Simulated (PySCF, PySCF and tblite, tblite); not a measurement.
# C₄H₉BBrN: a scan of ring puckering, part 4 of 4

PySCF and tblite. Atoms count from 0.

### Step 19. Couplings, coordinate held at -22.9: B3LYP/pcseg-1+pcJ-1

Job settings and geometry (Å):

```
{"job": {"kind": "j", "xc": "B3LYP", "basis": {"default": "pcseg-1", "H": "pcJ-1"}, "nuclei": ["H"], "every": 2, "pop": false}, "charge": 0, "multiplicity": 1}
N      2.574073    -0.969326     0.244954
B      1.584632    -0.013590     0.107473
Br     2.143668     1.784062    -0.168259
C      0.043646    -0.357294     0.174199
C     -0.857193     0.436529     1.155489
C     -1.978467     0.372364     0.113983
C     -0.895733     0.165676    -0.949847
H      2.388008    -1.946190     0.396173
H      3.560463    -0.762843     0.209663
H     -0.132965    -1.427625     0.313826
H     -1.042466    -0.022228     2.125856
H     -0.500122     1.454385     1.301033
H     -2.599556    -0.512047     0.238963
H     -2.615556     1.249331     0.012971
H     -1.113232    -0.525969    -1.762480
H     -0.547007     1.110252    -1.362922
```

What it wrote:

```text
coarse grid: 60600 points
cycle   1  E = -2811.3222571510  dE = -3.069e-01  |g| = 4.749e-01  |ddm| = 3.587e+00
cycle   2  E = -2811.2911791295  dE =  3.108e-02  |g| = 6.074e-01  |ddm| = 1.017e+00
cycle   3  E = -2811.3801552885  dE = -8.898e-02  |g| = 5.773e-02  |ddm| = 5.854e-01
cycle   4  E = -2811.3809790633  dE = -8.238e-04  |g| = 1.877e-02  |ddm| = 9.921e-02
cycle   5  E = -2811.3810507329  dE = -7.167e-05  |g| = 9.021e-03  |ddm| = 2.992e-02
cycle   6  E = -2811.3810685532  dE = -1.782e-05  |g| = 2.041e-03  |ddm| = 9.200e-03
cycle   7  E = -2811.3810695238  dE = -9.706e-07  |g| = 3.061e-04  |ddm| = 2.430e-03
final grid: 128456 points
cycle   8  E = -2811.3810699917  dE = -6.962e-08  |g| = 3.810e-04  |ddm| = 2.270e-03
cycle   9  E = -2811.3810699588  dE =  3.286e-08  |g| = 5.095e-04  |ddm| = 1.138e-03
cycle  10  E = -2811.3810700332  dE = -7.431e-08  |g| = 3.484e-05  |ddm| = 6.264e-04
cycle  11  E = -2811.3810700335  dE = -3.020e-10  |g| = 6.397e-06  |ddm| = 4.721e-05
converged SCF energy = -2811.3810700335

Indirect spin-spin couplings (Hz)
  i      j    bonds     total        FC       PSO       DSO        SD
  7 H    8 H    2     -4.298    -4.216     4.861    -4.943         -
  7 H    9 H    4      0.444    -0.254    -1.121     1.820         -
  7 H   11 H    5     -0.252     0.038     0.643    -0.933         -
  7 H   13 H    6     -0.205     0.091     0.694    -0.990         -
  7 H   15 H    5     -0.270     0.034     0.657    -0.961         -
  8 H   10 H    5     -0.368    -0.045     0.675    -0.997         -
  8 H   11 H    5     -0.496     0.017     0.577    -1.089         -
  8 H   12 H    6     -0.350    -0.002     0.748    -1.096         -
  8 H   14 H    5     -0.384    -0.051     0.680    -1.012         -
  8 H   15 H    5     -0.530     0.006     0.584    -1.120         -
  9 H   10 H    3      8.248     7.946     0.010     0.292         -
  9 H   11 H    3     10.786    11.368     1.735    -2.317         -
  9 H   13 H    4     -1.344    -0.724     1.402    -2.022         -
  9 H   14 H    3      8.103     7.796     0.001     0.306         -
  9 H   15 H    3     10.489    11.063     1.727    -2.300         -
 10 H   11 H    2    -11.098   -11.011     1.875    -1.963         -
 10 H   12 H    3      8.874     8.745     0.187    -0.057         -
 10 H   13 H    3      0.676     1.139     1.187    -1.649         -
 10 H   14 H    4      5.280     5.813     1.343    -1.877         -
 10 H   15 H    4     -1.383    -0.827     1.449    -2.006         -
 11 H   12 H    3     11.231    11.937     1.792    -2.498         -
 11 H   13 H    3      8.706     8.399     0.121     0.186         -
 11 H   14 H    4     -1.373    -0.815     1.450    -2.009         -
 11 H   15 H    4      0.236    -0.386    -0.425     1.046         -
 12 H   13 H    2    -10.729   -10.338     2.004    -2.395         -
 12 H   14 H    3      8.926     8.792     0.184    -0.050         -
 12 H   15 H    3     11.242    11.944     1.792    -2.493         -
 13 H   14 H    3      0.684     1.147     1.190    -1.653         -
 13 H   15 H    3      8.698     8.389     0.127     0.182         -
 14 H   15 H    2    -11.003   -10.917     1.880    -1.966         -
```

Run time: 30 s. Hardware: 1 thread of Intel Xeon at 2.80GHz, shared host; peak memory 1 GiB.

This run: HOMO -7.54 eV, LUMO 0.30 eV; dipole 2.64 D.

### Step 20. Couplings, coordinate held at 8: B3LYP/pcseg-1+pcJ-1

Job settings and geometry (Å):

```
{"job": {"kind": "j", "xc": "B3LYP", "basis": {"default": "pcseg-1", "H": "pcJ-1"}, "nuclei": ["H"], "every": 2, "pop": false}, "charge": 0, "multiplicity": 1}
N      2.616004    -0.698115     0.207565
B      1.473098     0.070984     0.095844
Br     1.699927     1.937859    -0.180679
C      0.017712    -0.543696     0.194707
C     -0.921685     0.152101     1.217186
C     -1.753345     0.732778     0.065838
C     -0.961107    -0.120527    -0.933764
H      2.604105    -1.692887     0.356075
H      3.550607    -0.324052     0.150479
H      0.052928    -1.628373     0.331899
H     -1.468309    -0.553752     1.839419
H     -0.448394     0.889340     1.864847
H     -2.822241     0.533448     0.111009
H     -1.599869     1.801097    -0.073078
H     -1.526283    -0.956630    -1.341304
H     -0.514891     0.430770    -1.760873
```

What it wrote:

```text
coarse grid: 60600 points
cycle   1  E = -2811.3201755669  dE = -3.181e-01  |g| = 4.782e-01  |ddm| = 3.627e+00
cycle   2  E = -2811.2880919470  dE =  3.208e-02  |g| = 6.127e-01  |ddm| = 1.026e+00
cycle   3  E = -2811.3789502311  dE = -9.086e-02  |g| = 5.674e-02  |ddm| = 5.869e-01
cycle   4  E = -2811.3797465166  dE = -7.963e-04  |g| = 1.806e-02  |ddm| = 9.560e-02
cycle   5  E = -2811.3798146237  dE = -6.811e-05  |g| = 8.645e-03  |ddm| = 3.007e-02
cycle   6  E = -2811.3798311922  dE = -1.657e-05  |g| = 2.026e-03  |ddm| = 8.941e-03
cycle   7  E = -2811.3798321390  dE = -9.468e-07  |g| = 3.680e-04  |ddm| = 2.376e-03
final grid: 128456 points
cycle   8  E = -2811.3798512761  dE = -3.045e-08  |g| = 4.987e-04  |ddm| = 2.638e-03
cycle   9  E = -2811.3798512131  dE =  6.301e-08  |g| = 6.836e-04  |ddm| = 1.445e-03
cycle  10  E = -2811.3798513488  dE = -1.357e-07  |g| = 4.229e-05  |ddm| = 8.185e-04
cycle  11  E = -2811.3798513493  dE = -4.443e-10  |g| = 7.818e-06  |ddm| = 5.177e-05
converged SCF energy = -2811.3798513493

Indirect spin-spin couplings (Hz)
  i      j    bonds     total        FC       PSO       DSO        SD
  7 H    8 H    2     -4.213    -4.127     4.861    -4.947         -
  7 H    9 H    4      0.445    -0.260    -1.125     1.830         -
  7 H   12 H    6     -0.272     0.011     0.657    -0.940         -
  7 H   13 H    6     -0.397     0.013     0.700    -1.111         -
  8 H    9 H    4      0.277     0.699     1.215    -1.636         -
  8 H   10 H    5     -0.286     0.107     0.817    -1.210         -
  8 H   11 H    5     -0.210     0.137     0.482    -0.829         -
  8 H   12 H    6     -0.387     0.096     0.805    -1.288         -
  8 H   13 H    6     -0.557     0.084     0.576    -1.217         -
  8 H   14 H    5     -0.289     0.111     0.818    -1.218         -
  8 H   15 H    5     -0.249     0.128     0.494    -0.871         -
  9 H   10 H    3     12.057    11.643    -0.176     0.590         -
  9 H   11 H    3      4.381     4.746     1.320    -1.685         -
  9 H   12 H    4      0.788     1.130     0.857    -1.199         -
  9 H   13 H    4     -1.964    -1.338     1.455    -2.080         -
  9 H   14 H    3     11.925    11.511    -0.175     0.588         -
  9 H   15 H    3      4.359     4.719     1.320    -1.680         -
 10 H   11 H    2    -12.604   -12.496     1.871    -1.979         -
 10 H   12 H    3     11.984    11.769     0.074     0.141         -
 10 H   13 H    3      8.735     9.347     1.621    -2.233         -
 10 H   14 H    4     -0.346    -0.214     0.412    -0.544         -
 10 H   15 H    4     -1.554    -0.932     1.491    -2.113         -
 11 H   12 H    3      3.998     4.446     1.347    -1.795         -
 11 H   13 H    3     12.347    11.788    -0.072     0.632         -
 11 H   14 H    4     -1.552    -0.928     1.492    -2.116         -
 11 H   15 H    4      1.262     1.567     0.960    -1.266         -
 12 H   13 H    2    -12.988   -12.770     1.952    -2.170         -
 12 H   14 H    3     11.993    11.778     0.077     0.139         -
 12 H   15 H    3      4.023     4.465     1.347    -1.789         -
 13 H   14 H    3      8.717     9.326     1.620    -2.230         -
 13 H   15 H    3     12.378    11.808    -0.077     0.647         -
 14 H   15 H    2    -12.616   -12.518     1.868    -1.966         -
```

It took 29 s on 1 thread of Intel Xeon at 2.80GHz, shared host; peak memory 1.1 GiB.

This run: HOMO -7.50 eV, LUMO 0.41 eV; dipole 2.64 D.

### Step 21. Couplings, coordinate held at 34.1: B3LYP/pcseg-1+pcJ-1

Job settings and geometry (Å):

```
{"job": {"kind": "j", "xc": "B3LYP", "basis": {"default": "pcseg-1", "H": "pcJ-1"}, "nuclei": ["H"], "every": 2, "pop": false}, "charge": 0, "multiplicity": 1}
N      2.596490    -0.530636     0.186317
B      1.435794     0.218425     0.088918
Br     1.694550     2.083145    -0.191233
C      0.047075    -0.527496     0.213702
C     -1.043965    -0.022769     1.185841
C     -1.514465     0.876582     0.040970
C     -1.087331    -0.271378    -0.870889
H      2.605030    -1.525860     0.333896
H      3.523536    -0.139956     0.117926
H      0.262537    -1.599099     0.339534
H     -1.764211    -0.800272     1.420662
H     -0.710349     0.458215     2.109112
H     -2.570614     1.156151     0.026770
H     -0.915175     1.767938    -0.078302
H     -1.801998    -1.086044    -0.885124
H     -0.766354    -0.032384    -1.885639
```

What it wrote:

```text
coarse grid: 60600 points
cycle   1  E = -2811.3092475734  dE = -2.889e-01  |g| = 4.707e-01  |ddm| = 3.576e+00
cycle   2  E = -2811.2763931925  dE =  3.285e-02  |g| = 6.105e-01  |ddm| = 1.008e+00
cycle   3  E = -2811.3658628945  dE = -8.947e-02  |g| = 5.681e-02  |ddm| = 5.779e-01
cycle   4  E = -2811.3666526459  dE = -7.898e-04  |g| = 1.936e-02  |ddm| = 9.858e-02
cycle   5  E = -2811.3667339812  dE = -8.134e-05  |g| = 8.849e-03  |ddm| = 3.177e-02
cycle   6  E = -2811.3667514759  dE = -1.749e-05  |g| = 2.052e-03  |ddm| = 9.371e-03
cycle   7  E = -2811.3667524497  dE = -9.737e-07  |g| = 4.076e-04  |ddm| = 2.507e-03
final grid: 128456 points
cycle   8  E = -2811.3667687402  dE = -2.920e-08  |g| = 5.673e-04  |ddm| = 2.666e-03
cycle   9  E = -2811.3667686512  dE =  8.904e-08  |g| = 7.970e-04  |ddm| = 1.649e-03
cycle  10  E = -2811.3667688337  dE = -1.825e-07  |g| = 5.682e-05  |ddm| = 9.452e-04
cycle  11  E = -2811.3667688345  dE = -7.917e-10  |g| = 8.769e-06  |ddm| = 6.687e-05
converged SCF energy = -2811.3667688345

Indirect spin-spin couplings (Hz)
  i      j    bonds     total        FC       PSO       DSO        SD
  7 H    8 H    2     -4.051    -3.981     4.819    -4.890         -
  7 H    9 H    4      0.613    -0.272    -1.476     2.361         -
  7 H   12 H    6     -0.349     0.009     0.783    -1.141         -
  7 H   13 H    6     -0.434    -0.007     0.666    -1.093         -
  8 H    9 H    4      1.144     1.547     1.267    -1.670         -
  8 H   10 H    5     -0.268     0.149     0.898    -1.316         -
  8 H   11 H    5     -0.231     0.075     0.552    -0.858         -
  8 H   12 H    6     -0.434     0.108     0.813    -1.355         -
  8 H   13 H    6     -0.799    -0.005     0.497    -1.291         -
  8 H   14 H    5     -0.299     0.115     0.886    -1.301         -
  8 H   15 H    5     -0.272     0.039     0.540    -0.851         -
  9 H   10 H    3      8.607     8.299    -0.090     0.397         -
  9 H   11 H    3      0.344     0.603     0.974    -1.233         -
  9 H   12 H    4      6.709     7.234     1.388    -1.913         -
  9 H   13 H    4     -0.569    -0.085     1.375    -1.859         -
  9 H   14 H    3      7.421     7.104    -0.103     0.420         -
  9 H   15 H    3      0.337     0.571     0.935    -1.168         -
 10 H   11 H    2     -8.732    -8.472     1.907    -2.167         -
 10 H   12 H    3      6.687     6.620     0.287    -0.219         -
 10 H   13 H    3     12.286    12.934     1.852    -2.500         -
 10 H   14 H    4      0.486    -0.106    -0.941     1.533         -
 10 H   15 H    4     -0.321     0.262     1.412    -1.995         -
 11 H   12 H    3     -0.038     0.279     1.016    -1.333         -
 11 H   13 H    3      6.689     6.263     0.193     0.232         -
 11 H   14 H    4     -0.473     0.107     1.414    -1.995         -
 11 H   15 H    4      8.893     9.451     1.500    -2.058         -
 12 H   13 H    2    -10.846   -10.909     1.861    -1.798         -
 12 H   14 H    3      6.583     6.522     0.313    -0.252         -
 12 H   15 H    3     -0.080     0.252     1.045    -1.377         -
 13 H   14 H    3     12.357    13.011     1.854    -2.508         -
 13 H   15 H    3      6.723     6.290     0.193     0.240         -
 14 H   15 H    2     -7.934    -7.630     1.954    -2.259         -
```

Run time: 29 s. Hardware: 1 thread of Intel Xeon at 2.80GHz, shared host; peak memory 1 GiB.

In short: HOMO -7.47 eV, LUMO 0.24 eV; dipole 2.55 D.

### Step 22. The scan in numbers

Job settings and geometry (Å):

```
{"job": {"smiles": "NB(Br)C1CCC1", "charge": 0, "mult": 1, "motion": "ring puckering", "what": "4-membered ring", "atoms": [3, 4, 5, 6], "ring": [3, 4, 5, 6], "study": "scan", "drives": [{"terms": [["t", [3, 4, 5, 6], 1]], "values": [-40, -32, -24, -16, -8, 0, 8, 16, 24, 32, 40]}], "seed": 524, "jobs": [{"kind": "nmr", "xc": "PBE", "basis": "pcSseg-1", "every": 1}, {"kind": "j", "xc": "B3LYP", "basis": {"default": "pcseg-1", "H": "pcJ-1"}, "nuclei": ["H"], "every": 2}], "xc": "PBE", "basis": "pcSseg-1", "kind": "scan"}, "charge": 0, "multiplicity": 1}
N      2.596451    -0.892476     0.240804
B      1.562091     0.013882     0.101535
Br     2.030581     1.835347    -0.181267
C      0.039901    -0.408163     0.176366
C     -0.871185     0.342010     1.184960
C     -1.944845     0.490969     0.099974
C     -0.911598     0.069916    -0.952413
H      2.457762    -1.876788     0.394917
H      3.571592    -0.639189     0.200378
H     -0.068941    -1.488019     0.316526
H     -1.152063    -0.220531     2.073540
H     -0.456626     1.301240     1.492607
H     -2.754318    -0.228860     0.207117
H     -2.369410     1.485623    -0.018574
H     -1.223179    -0.695751    -1.660699
H     -0.513812     0.919734    -1.505730
```

What it wrote:

```text
coordinate    xTB      DFT (kcal/mol)
   -34.80    6.688    5.226
   -29.20    2.806    1.707
   -22.90    0.721    0.110
   -15.80    0.000    0.000
    -8.10    0.036    0.547
    -0.00    0.179    0.858
     8.00    0.136    0.659
    15.40    0.407    0.592
    22.20    1.737    1.432
    28.50    4.568    3.755
    34.10    9.194    7.959
```

Shieldings (ppm) of atoms that vary much, hydrogens weighed ten times:

| coordinate (°) | DFT energy (kcal/mol) | Br2 | H13 | C3 | C6 | C5 |
| --- | --- | --- | --- | --- | --- | --- |
| -34.8 | 5.23 | 2459 | 29.72 | 138.5 | 145.2 | 150.4 |
| -29.2 | 1.71 | 2464 | 29.75 | 142.8 | 148.6 | 152.6 |
| -22.9 | 0.11 | 2472 | 29.74 | 146.7 | 151.6 | 155.5 |
| -15.8 | 0.00 | 2481 | 29.65 | 150.4 | 154.2 | 158.5 |
| -8.1 | 0.55 | 2495 | 29.51 | 153.0 | 156.2 | 160.9 |
| 0.0 | 0.86 | 2503 | 29.33 | 154.3 | 157.1 | 162.1 |
| 8.0 | 0.66 | 2508 | 29.07 | 154.0 | 156.6 | 161.4 |
| 15.4 | 0.59 | 2501 | 28.76 | 152.5 | 155.0 | 159.8 |
| 22.2 | 1.43 | 2482 | 28.48 | 150.4 | 152.6 | 158.3 |
| 28.5 | 3.75 | 2459 | 28.25 | 148.2 | 149.4 | 157.0 |
| 34.1 | 7.96 | 2438 | 28.12 | 146.3 | 146.0 | 156.3 |

Couplings (Hz) that vary most among those listed at every point:

| coordinate (°) | H13–H14 | H10–H13 | H12–H15 | H11–H12 | H9–H11 | H9–H15 |
| --- | --- | --- | --- | --- | --- | --- |
| -34.8 | -0.3 | -0.3 | 11.4 | 11.3 | 10.8 | 9.1 |
| -22.9 | 0.7 | 0.7 | 11.2 | 11.2 | 10.8 | 10.5 |
| -8.1 | 3.8 | 3.8 | 8.7 | 8.7 | 8.7 | 8.7 |
| 8.0 | 8.7 | 8.7 | 4.0 | 4.0 | 4.4 | 4.4 |
| 22.2 | 11.6 | 11.7 | 1.0 | 1.0 | 1.5 | 1.5 |
| 34.1 | 12.4 | 12.3 | -0.1 | 0.0 | 0.3 | 0.3 |

### Step 23. Outcome

The summary covers parts 1 to 4.

| quantity | value |
| --- | --- |
| energy range along the scan | DFT 7.96, xTB 9.19 kcal/mol |
| range of σ(Br2) | 2438 to 2508 ppm |

What this shows: The coupling H13–H14 swings from -0.3 to 12.4 Hz along the coordinate. The DFT energy changes by 7.96 kcal/mol over the points computed, against kT of 0.59 kcal/mol at 298 K.
